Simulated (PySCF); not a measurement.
# C2H5AlFN: core binding energies at several levels of theory, part 3 of 4

PySCF 2.14.0. Atoms count from 0. Earlier steps stand in the parts before.

### 8 Core holes by ΔSCF: SCAN, X2C

The job: settings as JSON, then the geometry in Å.

```
{"job": {"kind": "xps", "basis": "pcX-1"}, "charge": 0, "multiplicity": 1}
C     -2.188940     0.135243    -0.182581
C     -0.750649     0.056597    -0.067146
N      0.394419    -0.011113     0.026257
Al     2.429150    -0.112933     0.187619
F      2.532556    -1.609756     0.959291
H     -2.530512     1.139297     0.107061
H     -2.651318    -0.608603     0.482208
H     -2.490591    -0.068186    -1.219879
H      2.688443     1.160584     1.113406
H      2.820975    -0.103834    -1.359230
```

With the program's defaults for keys left out, this is: delta-SCF UKS SCAN, pcX-1 on the ionised atom, pcseg-1 elsewhere, spin-free X2C.

Standard output:

```text
ground state, core basis on atom 0 (C), 109 functions
  cycle   1  E = -476.60246847  |g| = 6.84e-01
  cycle   2  E = -476.25474714  |g| = 1.53e+00
  cycle   3  E = -476.68608689  |g| = 1.99e-01
  cycle   4  E = -476.69172581  |g| = 1.35e-01
  cycle   5  E = -476.69557173  |g| = 3.31e-02
  cycle   6  E = -476.69580396  |g| = 5.64e-03
  cycle   7  E = -476.69581048  |g| = 1.14e-03
  cycle   8  E = -476.69581035  |g| = 4.89e-04
  E(ground) = -476.72548276 Eh
hole in C 1s of atom 0
  cycle   1  E = -465.35266070  |g| = 1.50e+00
  cycle   2  E = -451.18432069  |g| = 4.49e+00
  cycle   3  E = -465.43507030  |g| = 1.03e+00
  cycle   4  E = -465.66644877  |g| = 7.52e-01
  cycle   5  E = -465.66730055  |g| = 5.63e-01
  cycle   6  E = -465.89123535  |g| = 9.40e-02
  cycle   7  E = -465.89538534  |g| = 6.06e-02
  cycle   8  E = -465.89726733  |g| = 2.51e-02
  cycle   9  E = -465.89765116  |g| = 4.80e-03
  cycle  10  E = -465.89766872  |g| = 1.71e-03
  cycle  11  E = -465.89767773  |g| = 9.74e-04
  cycle  12  E = -465.89767955  |g| = 4.88e-04
  E(ion) = -465.92700523 Eh   <S^2> = 0.7677   hole on atom = 1.000   binding energy = 293.842 eV
ground state, core basis on atom 1 (C), 109 functions
  cycle   1  E = -476.69449439  |g| = 5.14e-02
  cycle   2  E = -476.69340244  |g| = 8.67e-02
  cycle   3  E = -476.69483746  |g| = 3.16e-02
  cycle   4  E = -476.69506627  |g| = 4.32e-03
  cycle   5  E = -476.69507006  |g| = 5.05e-04
  cycle   6  E = -476.69507032  |g| = 2.49e-04
  E(ground) = -476.72666232 Eh
hole in C 1s of atom 1
  cycle   1  E = -465.32902286  |g| = 1.50e+00
  cycle   2  E = -460.81547422  |g| = 2.64e+00
  cycle   3  E = -465.40385986  |g| = 9.34e-01
  cycle   4  E = -465.54592755  |g| = 8.49e-01
  cycle   5  E = -465.67111909  |g| = 5.36e-01
  cycle   6  E = -465.87023054  |g| = 1.33e-01
  cycle   7  E = -465.78611668  |g| = 3.36e-01
  cycle   8  E = -465.86636462  |g| = 1.62e-01
  cycle   9  E = -465.88949372  |g| = 5.21e-02
  cycle  10  E = -465.89197371  |g| = 2.15e-02
  cycle  11  E = -465.89243158  |g| = 5.88e-03
  cycle  12  E = -465.89245910  |g| = 4.14e-03
  cycle  13  E = -465.89248714  |g| = 1.28e-03
  cycle  14  E = -465.89249093  |g| = 8.23e-04
  cycle  15  E = -465.89249251  |g| = 3.54e-04
  E(ion) = -465.92307902 Eh   <S^2> = 0.9832   hole on atom = 1.000   binding energy = 293.980 eV
ground state, core basis on atom 2 (N), 109 functions
  cycle   1  E = -476.69879494  |g| = 7.57e-02
  cycle   2  E = -476.69071243  |g| = 2.06e-01
  cycle   3  E = -476.69986887  |g| = 1.10e-02
  cycle   4  E = -476.69989368  |g| = 4.57e-03
  cycle   5  E = -476.69989895  |g| = 7.08e-04
  cycle   6  E = -476.69989783  |g| = 3.62e-04
  E(ground) = -476.72814507 Eh
hole in N 1s of atom 2
  cycle   1  E = -461.03902512  |g| = 1.85e+00
  cycle   2  E = -456.13866814  |g| = 2.84e+00
  cycle   3  E = -460.87649737  |g| = 1.32e+00
  cycle   4  E = -461.63297181  |g| = 4.82e-01
  cycle   5  E = -461.71575413  |g| = 2.24e-01
  cycle   6  E = -461.73638150  |g| = 6.64e-02
  cycle   7  E = -461.72831760  |g| = 1.10e-01
  cycle   8  E = -461.74009949  |g| = 1.71e-02
  cycle   9  E = -461.74022401  |g| = 1.23e-02
  cycle  10  E = -461.74046564  |g| = 4.04e-03
  cycle  11  E = -461.74051403  |g| = 5.11e-03
  cycle  12  E = -461.74055758  |g| = 4.13e-03
  cycle  13  E = -461.74045125  |g| = 2.54e-03
  cycle  14  E = -461.74023104  |g| = 1.09e-02
  cycle  15  E = -461.74036996  |g| = 3.21e-03
  cycle  16  E = -461.74034909  |g| = 5.05e-03
  cycle  17  E = -461.74037875  |g| = 1.20e-03
  cycle  18  E = -461.74037890  |g| = 1.16e-03
  cycle  19  E = -461.74038076  |g| = 5.79e-04
  cycle  20  E = -461.74038052  |g| = 1.23e-04
  E(ion) = -461.76953312 Eh   <S^2> = 0.8021   hole on atom = 1.000   binding energy = 407.045 eV
ground state, core basis on atom 3 (Al), 121 functions
  cycle   1  E = -476.77379473  |g| = 1.61e-01
  cycle   2  E = -476.77133475  |g| = 1.20e-01
  cycle   3  E = -476.76876134  |g| = 1.56e-01
  cycle   4  E = -476.77432894  |g| = 1.41e-02
  cycle   5  E = -476.77435097  |g| = 5.38e-03
  cycle   6  E = -476.77435640  |g| = 5.02e-04
  cycle   7  E = -476.77435462  |g| = 1.97e-04
  E(ground) = -476.76722890 Eh
hole in Al 1s of atom 3
  cycle   1  E = -418.21934808  |g| = 3.97e+00
  cycle   2  E = -418.67716701  |g| = 1.84e+00
  cycle   3  E = -418.89193876  |g| = 8.55e-01
  cycle   4  E = -419.07349921  |g| = 5.45e-01
  cycle   5  E = -419.19193388  |g| = 1.75e-01
  cycle   6  E = -419.20271988  |g| = 5.34e-02
  cycle   7  E = -419.20386540  |g| = 1.35e-02
  cycle   8  E = -419.20395305  |g| = 3.86e-03
  cycle   9  E = -419.20396178  |g| = 8.08e-04
  cycle  10  E = -419.20396231  |g| = 2.64e-04
  E(ion) = -419.20236115 Eh   <S^2> = 0.7519   hole on atom = 1.000   binding energy = 1566.420 eV
hole in Al 2p of atom 3
  cycle   1  E = -473.55616669  |g| = 1.07e+00
  cycle   2  E = -473.60296747  |g| = 8.45e-01
  cycle   3  E = -473.71164482  |g| = 5.05e-01
  cycle   4  E = -473.81250491  |g| = 1.25e-01
  cycle   5  E = -473.81658767  |g| = 8.91e-02
  cycle   6  E = -473.81932981  |g| = 1.54e-02
  cycle   7  E = -473.81944367  |g| = 3.93e-03
  cycle   8  E = -473.81945055  |g| = 1.36e-03
  cycle   9  E = -473.81945148  |g| = 2.33e-04
  E(ion) = -473.82057722 Eh   <S^2> = 0.7510   hole on atom = 1.003   binding energy = 80.182 eV
  2p3/2 = 79.807 eV   2p1/2 = 80.313 eV
ground state, core basis on atom 4 (F), 109 functions
  cycle   1  E = -476.69113445  |g| = 5.52e-02
  cycle   2  E = -476.69076911  |g| = 6.60e-02
  cycle   3  E = -476.69125855  |g| = 2.39e-02
  cycle   4  E = -476.69132203  |g| = 1.50e-02
  cycle   5  E = -476.69136930  |g| = 1.56e-03
  cycle   6  E = -476.69136945  |g| = 1.90e-04
  E(ground) = -476.72451503 Eh
hole in F 1s of atom 4
  cycle   1  E = -450.45200844  |g| = 2.57e+00
  cycle   2  E = -450.51817547  |g| = 2.01e+00
  cycle   3  E = -451.28891558  |g| = 2.97e-01
  cycle   4  E = -451.24242019  |g| = 4.05e-01
  cycle   5  E = -451.31820718  |g| = 2.09e-02
  cycle   6  E = -451.31838104  |g| = 6.14e-03
  cycle   7  E = -451.31839972  |g| = 2.34e-03
  cycle   8  E = -451.31840354  |g| = 6.69e-04
  cycle   9  E = -451.31840205  |g| = 1.99e-04
  E(ion) = -451.35980574 Eh   <S^2> = 0.7559   hole on atom = 1.000   binding energy = 690.209 eV
```

Wall time 20 s (1 thread of Arm Neoverse V1, shared host); peak memory 0.5 GiB.

Binding energies by hole, beside the orbital energy of the ground state; the difference holds orbital relaxation and, for a density functional, its self-interaction error:

```
       hole  stands for                       environment  ΔSCF (eV; 2p as the shell's mean)  −ε (eV)   ⟨S²⟩
  C1s on C0          C0      methyl carbon α to a nitrile                             293.84    276.3  0.768
  C1s on C1          C1             nitrilium-type carbon                  293.98 (doubtful)    276.9  0.983
  N1s on N2          N2  donor nitrogen of a Lewis adduct                             407.04    388.0  0.802
Al1s on Al3         Al3     aluminium bonded to F, N, 2 H                            1566.42   1517.3  0.752
Al2p on Al3         Al3     aluminium bonded to F, N, 2 H                              79.98     69.8  0.751
  F1s on F4          F4             fluorine bonded to Al                             690.21    663.4  0.756
```

Doubtful: the ion did not converge, its hole moved, or its ⟨S²⟩ is well above 0.75.

With the spin-orbit splitting: Al3 2p3/2 79.81, 2p1/2 80.31 eV. The table gives each 2p level as the mean over the whole 2p shell (two parts 2p3/2, one part 2p1/2), which differs a little from the single hole in the log.

### 9 Core holes by ΔSCF: SCAN, X2C

The job, as its differences from that of step 8:

```diff
@@ -1,2 +1,2 @@
-{"job": {"kind": "xps", "basis": "pcX-1"}, "charge": 0, "multiplicity": 1}
+{"job": {"kind": "xps", "basis": "def2-TZVP"}, "charge": 0, "multiplicity": 1}
 C     -2.188940     0.135243    -0.182581
```

Level: delta-SCF UKS SCAN, def2-TZVP on the ionised atom, pcseg-1 elsewhere, spin-free X2C.

Standard output:

```text
ground state, core basis on atom 0 (C), 116 functions
  cycle   1  E = -476.62108730  |g| = 6.84e-01
  cycle   2  E = -476.28027331  |g| = 1.52e+00
  cycle   3  E = -476.70437823  |g| = 2.04e-01
  cycle   4  E = -476.71052119  |g| = 1.34e-01
  cycle   5  E = -476.71432612  |g| = 3.39e-02
  cycle   6  E = -476.71456710  |g| = 5.63e-03
  cycle   7  E = -476.71457438  |g| = 1.19e-03
  cycle   8  E = -476.71457569  |g| = 5.21e-04
  cycle   9  E = -476.71457591  |g| = 1.01e-04
  E(ground) = -476.74481601 Eh
hole in C 1s of atom 0
  cycle   1  E = -465.37101722  |g| = 1.46e+00
  cycle   2  E = -450.27902231  |g| = 4.23e+00
  cycle   3  E = -465.38982849  |g| = 1.06e+00
  cycle   4  E = -465.71174082  |g| = 6.75e-01
  cycle   5  E = -465.62036357  |g| = 6.46e-01
  cycle   6  E = -465.89635884  |g| = 1.00e-01
  cycle   7  E = -465.90107916  |g| = 5.97e-02
  cycle   8  E = -465.90314748  |g| = 2.57e-02
  cycle   9  E = -465.90356196  |g| = 4.21e-03
  cycle  10  E = -465.90357938  |g| = 1.75e-03
  cycle  11  E = -465.90358615  |g| = 1.08e-03
  cycle  12  E = -465.90359160  |g| = 5.18e-04
  cycle  13  E = -465.90359152  |g| = 2.87e-04
  E(ion) = -465.93299258 Eh   <S^2> = 0.7675   hole on atom = 1.000   binding energy = 294.205 eV
ground state, core basis on atom 1 (C), 116 functions
  cycle   1  E = -476.71839204  |g| = 2.32e-02
  cycle   2  E = -476.71816141  |g| = 4.01e-02
  cycle   3  E = -476.71847213  |g| = 1.42e-02
  cycle   4  E = -476.71851908  |g| = 3.00e-03
  cycle   5  E = -476.71851988  |g| = 5.50e-04
  cycle   6  E = -476.71852076  |g| = 3.13e-04
  E(ground) = -476.75093392 Eh
hole in C 1s of atom 1
  cycle   1  E = -465.35410412  |g| = 1.46e+00
  cycle   2  E = -460.86476868  |g| = 2.47e+00
  cycle   3  E = -465.38917350  |g| = 9.48e-01
  cycle   4  E = -465.56974444  |g| = 8.15e-01
  cycle   5  E = -465.86286744  |g| = 2.85e-01
  cycle   6  E = -465.88897877  |g| = 1.42e-01
  cycle   7  E = -465.89818339  |g| = 5.91e-02
  cycle   8  E = -465.89909509  |g| = 5.56e-02
  cycle   9  E = -465.90231959  |g| = 1.33e-02
  cycle  10  E = -465.90241860  |g| = 1.05e-02
  cycle  11  E = -465.90255467  |g| = 3.15e-03
  cycle  12  E = -465.90257425  |g| = 1.05e-03
  cycle  13  E = -465.90257763  |g| = 8.91e-04
  cycle  14  E = -465.90257764  |g| = 7.56e-04
  cycle  15  E = -465.90258001  |g| = 1.79e-04
  E(ion) = -465.93341730 Eh   <S^2> = 0.9612   hole on atom = 1.000   binding energy = 294.360 eV
ground state, core basis on atom 2 (N), 116 functions
  cycle   1  E = -476.72939116  |g| = 2.64e-02
  cycle   2  E = -476.72880017  |g| = 5.83e-02
  cycle   3  E = -476.72950258  |g| = 1.19e-02
  cycle   4  E = -476.72953406  |g| = 2.67e-03
  cycle   5  E = -476.72953554  |g| = 7.61e-04
  cycle   6  E = -476.72953611  |g| = 3.08e-04
  E(ground) = -476.75842480 Eh
hole in N 1s of atom 2
  cycle   1  E = -461.06845908  |g| = 1.80e+00
  cycle   2  E = -456.36449229  |g| = 2.64e+00
  cycle   3  E = -460.87747038  |g| = 1.30e+00
  cycle   4  E = -461.62405170  |g| = 5.14e-01
  cycle   5  E = -461.72606676  |g| = 2.40e-01
  cycle   6  E = -461.35949278  |g| = 6.14e-01
  cycle   7  E = -461.75199571  |g| = 4.16e-02
  cycle   8  E = -461.75308208  |g| = 1.56e-02
  cycle   9  E = -461.75326654  |g| = 5.02e-03
  cycle  10  E = -461.75331647  |g| = 4.68e-03
  cycle  11  E = -461.75336966  |g| = 3.31e-03
  cycle  12  E = -461.75342068  |g| = 3.26e-03
  cycle  13  E = -461.75338092  |g| = 3.01e-03
  cycle  14  E = -461.75314261  |g| = 9.45e-03
  cycle  15  E = -461.75320692  |g| = 5.94e-03
  cycle  16  E = -461.75324981  |g| = 7.42e-04
  cycle  17  E = -461.75324594  |g| = 1.21e-03
  cycle  18  E = -461.75324685  |g| = 5.95e-04
  cycle  19  E = -461.75324791  |g| = 4.38e-04
  E(ion) = -461.78288448 Eh   <S^2> = 0.7993   hole on atom = 1.000   binding energy = 407.505 eV
ground state, core basis on atom 3 (Al), 118 functions
  cycle   1  E = -476.74115635  |g| = 4.59e-02
  cycle   2  E = -476.74100206  |g| = 5.42e-02
  cycle   3  E = -476.74139539  |g| = 1.63e-02
  cycle   4  E = -476.74143469  |g| = 1.64e-03
  cycle   5  E = -476.74143444  |g| = 2.53e-03
  cycle   6  E = -476.74143594  |g| = 2.79e-04
  E(ground) = -476.73553337 Eh
hole in Al 1s of atom 3
  cycle   1  E = -418.17162522  |g| = 2.89e+00
  cycle   2  E = -418.61051239  |g| = 1.53e+00
  cycle   3  E = -418.82157322  |g| = 7.59e-01
  cycle   4  E = -419.03160731  |g| = 2.92e-01
  cycle   5  E = -419.05987377  |g| = 1.61e-01
  cycle   6  E = -419.06923231  |g| = 3.35e-02
  cycle   7  E = -419.06979671  |g| = 6.30e-03
  cycle   8  E = -419.06981328  |g| = 2.41e-03
  cycle   9  E = -419.06981549  |g| = 4.98e-04
  E(ion) = -419.06914743 Eh   <S^2> = 0.7516   hole on atom = 1.000   binding energy = 1569.182 eV
hole in Al 2p of atom 3
  cycle   1  E = -473.52140049  |g| = 1.05e+00
  cycle   2  E = -473.57451859  |g| = 7.81e-01
  cycle   3  E = -473.65879431  |g| = 5.32e-01
  cycle   4  E = -473.77452634  |g| = 1.08e-01
  cycle   5  E = -473.77788628  |g| = 7.24e-02
  cycle   6  E = -473.77969886  |g| = 1.22e-02
  cycle   7  E = -473.77977112  |g| = 3.19e-03
  cycle   8  E = -473.77977655  |g| = 1.16e-03
  cycle   9  E = -473.77977774  |g| = 2.74e-04
  E(ion) = -473.78241213 Eh   <S^2> = 0.7510   hole on atom = 1.004   binding energy = 80.359 eV
  2p3/2 = 79.992 eV   2p1/2 = 80.490 eV
ground state, core basis on atom 4 (F), 116 functions
  cycle   1  E = -476.75223873  |g| = 8.10e-02
  cycle   2  E = -476.75029452  |g| = 1.39e-01
  cycle   3  E = -476.75294161  |g| = 1.49e-02
  cycle   4  E = -476.75294025  |g| = 1.40e-02
  cycle   5  E = -476.75298404  |g| = 1.11e-03
  cycle   6  E = -476.75298441  |g| = 6.48e-05
  E(ground) = -476.78603782 Eh
hole in F 1s of atom 4
  cycle   1  E = -450.49575746  |g| = 2.46e+00
  cycle   2  E = -450.59319709  |g| = 1.77e+00
  cycle   3  E = -451.31599771  |g| = 3.33e-01
  cycle   4  E = -451.27626192  |g| = 4.12e-01
  cycle   5  E = -451.35477130  |g| = 2.44e-02
  cycle   6  E = -451.35500009  |g| = 5.91e-03
  cycle   7  E = -451.35501798  |g| = 2.36e-03
  cycle   8  E = -451.35502014  |g| = 7.00e-04
  cycle   9  E = -451.35502095  |g| = 1.78e-04
  E(ion) = -451.39721975 Eh   <S^2> = 0.7558   hole on atom = 1.000   binding energy = 690.865 eV
```

It took 22 s on 1 thread of Arm Neoverse V1, shared host; peak memory 0.5 GiB.

The holes in one table. −ε is the ground-state orbital energy:

```
       hole  stands for                       environment  ΔSCF (eV; 2p as the shell's mean)  −ε (eV)   ⟨S²⟩
  C1s on C0          C0      methyl carbon α to a nitrile                             294.20    276.3  0.767
  C1s on C1          C1             nitrilium-type carbon                  294.36 (doubtful)    276.8  0.961
  N1s on N2          N2  donor nitrogen of a Lewis adduct                             407.51    388.0  0.799
Al1s on Al3         Al3     aluminium bonded to F, N, 2 H                            1569.18   1518.0  0.752
Al2p on Al3         Al3     aluminium bonded to F, N, 2 H                              80.16     69.9  0.751
  F1s on F4          F4             fluorine bonded to Al                             690.86    664.1  0.756
```

Doubtful: the ion did not converge, its hole moved, or its ⟨S²⟩ is well above 0.75.

With the spin-orbit splitting: Al3 2p3/2 79.99, 2p1/2 80.49 eV. The table gives each 2p level as the mean over the whole 2p shell (two parts 2p3/2, one part 2p1/2), which differs a little from the single hole in the log.

[end of part 3 of 4]
